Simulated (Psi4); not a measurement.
# CHFNSi (SMILES N#C[SiH]F) at USCAN/def2-TZVP (sweep point 7)

What is the vertical ionisation energy of CHFNSi at USCAN/def2-TZVP (sweep point 7)? 

The results are computed with Psi4 1.11.

## Step 1: The structure to begin with

The species is CHFNSi (5 atoms), meant as a doublet with charge 0. SMILES: `N#C[SiH]F`. The coordinates come from a PBE0-D4/def2-TZVP relaxation.

Bond lengths: N1–C2 1.154 Å, C2–Si3 1.837 Å, Si3–F4 1.591 Å, Si3–H5 1.482 Å. Angles: N1–C2–Si3 173.9°, C2–Si3–F4 108.1°, C2–Si3–H5 109.3°, F4–Si3–H5 109.8°.

## Step 2: The energy at USCAN/def2-TZVP (sweep point 7)

File input.inp:

```
memory 1600 MB

molecule system {
  0 2
  N      1.347400    -1.164000     1.391300
  C      0.713800    -0.590000     0.616200
  Si    -0.146100     0.297600    -0.743500
  F     -1.590300    -0.347100    -0.917700
  H     -0.274900     1.730000    -0.387600
  symmetry c1
}

set basis def2-TZVP
set reference uks
set puream true
set scf_type pk
set dft_radial_points 150
set dft_spherical_points 974
set maxiter 150

result, w = energy('scan', return_wfn=True)
```

Command:

```console
$ psi4 input.inp input.out -n 1
```

input.out:

```text
[...]
  Running in c1 symmetry.
[...]
  Nuclear repulsion =  130.764801251187777
[...]
  Multiplicity = 2
[...]
  Nalpha       = 19
  Nbeta        = 18
[...]
    Number of basis functions: 136
[...]
   @UKS iter   1:  -482.52398331907739   -3.70174e-01   5.92548e-03 ADIIS/DIIS
[...]
   @UKS iter  12:  -482.83085986946497   -7.71229e-08   5.02500e-07 DIIS
[...]
   @S^2 Observed:                7.548918267E-01
[...]
    Orbital Energies [Eh]
    ---------------------
    Alpha Occupied:
       1A    -65.905759     2A    -24.517283     3A    -14.188532
       4A    -10.076329     5A     -5.288962     6A     -3.633284
       7A     -3.630048     8A     -3.627583     9A     -1.189950
      10A     -0.895842    11A     -0.591722    12A     -0.492489
      13A     -0.451098    14A     -0.439818    15A     -0.397303
      16A     -0.356282    17A     -0.345761    18A     -0.342909
      19A     -0.243443
    Alpha Virtual:
      20A     -0.087731    21A     -0.053026    22A      0.011726
      23A      0.028310    24A      0.058454    25A      0.106006
[...]
  @UKS Final Energy:  -482.83085986946497
   => Energetics <=
    Nuclear Repulsion Energy =            130.7648012511877766
    One-Electron Energy =                -926.0116675915849100
    Two-Electron Energy =                 356.4565176270124880
    DFT Exchange-Correlation Energy =     -44.0405111560803633
    Empirical Dispersion Energy =           0.0000000000000000
    VV10 Nonlocal Energy =                  0.0000000000000000
    Total Energy =                       -482.8308598694649731
[...]
 Multipole Moments:
 ------------------------------------------------------------------------------------
     Multipole            Electronic (a.u.)      Nuclear  (a.u.)        Total (a.u.)
 ------------------------------------------------------------------------------------
 L = 1.  Multiply by 2.5417464519 to convert [e a0] to [Debye]
 Dipole X            :         -1.4932665            1.2366637           -0.2566028
 Dipole Y            :         -1.1630298            1.9626300            0.7996001
 Dipole Z            :         -1.2925967            0.4841691           -0.8084276
 Magnitude           :                                                    1.1656588
[...]
```

It took 2.3 min on 1 thread of Intel Xeon Platinum 8375C at 2.90GHz (Ice Lake), shared host; peak memory 1.1 GiB.

## Step 3: The singlet cation, same level

File chfnsi.in:

```
memory 1600 mb

molecule {
  1 1
  N      1.347400    -1.164000     1.391300
  C      0.713800    -0.590000     0.616200
  Si    -0.146100     0.297600    -0.743500
  F     -1.590300    -0.347100    -0.917700
  H     -0.274900     1.730000    -0.387600
  units angstrom
  symmetry c1
}

set {
  basis def2-TZVP
  puream true
  scf_type pk
  dft_radial_points 150
  dft_spherical_points 974
}

energy("scan")
```

Command:

```console
$ psi4 -n 1 chfnsi.in chfnsi.out
```

chfnsi.out:

```text
[...]
  Running in c1 symmetry.
[...]
  Nuclear repulsion =  130.764801251187777
[...]
  Multiplicity = 1
[...]
  Nalpha       = 18
  Nbeta        = 18
[...]
    Number of basis functions: 136
[...]
   @RKS iter   1:  -482.23457903347565   -8.07697e-02   5.23119e-03 ADIIS/DIIS
[...]
   @RKS iter  10:  -482.46782561382321   -2.81087e-08   4.86888e-07 DIIS
[...]
    Orbital Energies [Eh]
    ---------------------
    Doubly Occupied:
       1A    -66.224747     2A    -24.775769     3A    -14.432401
       4A    -10.314126     5A     -5.602239     6A     -3.947726
       7A     -3.941197     8A     -3.938773     9A     -1.437391
      10A     -1.126696    11A     -0.841973    12A     -0.736582
      13A     -0.697218    14A     -0.681203    15A     -0.640852
      16A     -0.579808    17A     -0.569685    18A     -0.562761
[...]
  @RKS Final Energy:  -482.46782561382321
   => Energetics <=
    Nuclear Repulsion Energy =            130.7648012511877766
    One-Electron Energy =                -916.3055063428812446
    Two-Electron Energy =                 346.7568283635904436
    DFT Exchange-Correlation Energy =     -43.6839488857201985
    Empirical Dispersion Energy =           0.0000000000000000
    VV10 Nonlocal Energy =                  0.0000000000000000
    Total Energy =                       -482.4678256138232086
[...]
 Multipole Moments:
 ------------------------------------------------------------------------------------
     Multipole            Electronic (a.u.)      Nuclear  (a.u.)        Total (a.u.)
 ------------------------------------------------------------------------------------
 L = 1.  Multiply by 2.5417464519 to convert [e a0] to [Debye]
 Dipole X            :         -0.9090413            1.2366637            0.3276224
 Dipole Y            :         -0.5851775            1.9626300            1.3774525
 Dipole Z            :         -1.9373397            0.4841691           -1.4531705
 Magnitude           :                                                    2.0288954
[...]
```

Wall time 81 s (1 thread of Intel Xeon Platinum 8375C at 2.90GHz (Ice Lake), shared host); peak memory 1.1 GiB.

## Step 4: Outcome

Level: USCAN/def2-TZVP (sweep point 7).

```
                                          quantity          value
                      doublet CHFNSi: total energy  -482.83086 Eh
                     doublet CHFNSi: dipole moment         2.96 D
doublet CHFNSi: HOMO energy (highest over α and β)       -6.62 eV
 doublet CHFNSi: LUMO energy (lowest over α and β)       -4.09 eV
                              doublet CHFNSi: ⟨S²⟩          0.755
                      singlet cation: total energy  -482.46783 Eh
                       singlet cation: HOMO energy      -15.31 eV
                       singlet cation: LUMO energy      -12.74 eV
                     singlet cation: HOMO–LUMO gap        2.58 eV
vertical ionisation energy (to the singlet cation)       9.879 eV
```

What this shows: The vertical ionisation energy comes to 9.88 eV (228 kcal/mol). Only the singlet of the ionised species was computed; a triplet could lie lower.
